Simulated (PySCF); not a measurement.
# C6H6N6Ni ([Ni(NCH)6]3+): the cost of one run

Computed with PySCF 2.14.0 and routines of our own; the level stands in each step. Atoms count from 0.

## (1) The starting structure

19 atoms, charge 3, states of the metal's open shell are computed; geometry from: model geometry, bond lengths from ionic radii.

## (2) Ligand-field states: state-averaged CASSCF

Job settings and geometry (Å):

```
{"job": {"kind": "lf", "basis": {"metal": "x2c-TZVPall", "ligand": "x2c-SVPall"}, "nevpt": true}, "charge": 3, "metal": "Ni", "open_shell": "d7"}
Ni     0.000000     0.000000     0.000000
N      0.000000     0.000000     2.020000
C      0.000000     0.000000     3.170000
H      0.000000     0.000000     4.250000
N      0.000000     0.000000    -2.020000
C      0.000000     0.000000    -3.170000
H      0.000000     0.000000    -4.250000
N      2.020000     0.000000     0.000000
C      3.170000     0.000000     0.000000
H      4.250000     0.000000     0.000000
N     -2.020000     0.000000     0.000000
C     -3.170000     0.000000     0.000000
H     -4.250000     0.000000     0.000000
N      0.000000     2.020000     0.000000
C      0.000000     3.170000     0.000000
H      0.000000     4.250000     0.000000
N     -0.000000    -2.020000     0.000000
C     -0.000000    -3.170000     0.000000
H     -0.000000    -4.250000     0.000000
```

Level: state-averaged CASSCF of the metal d shell, SC-NEVPT2 on the averaged canonical orbitals, state-interaction spin-orbit coupling.

Launch:

```bash
> OMP_NUM_THREADS=1 python lf_run.py task.json out
```

One launch serves the whole session: the jobs run in the order shown.

Q: Estimate the wall time and peak memory of this first job on 1 thread of AMD EPYC 7R43, shared host.

About 37 s, with a peak of 0.71 GiB.
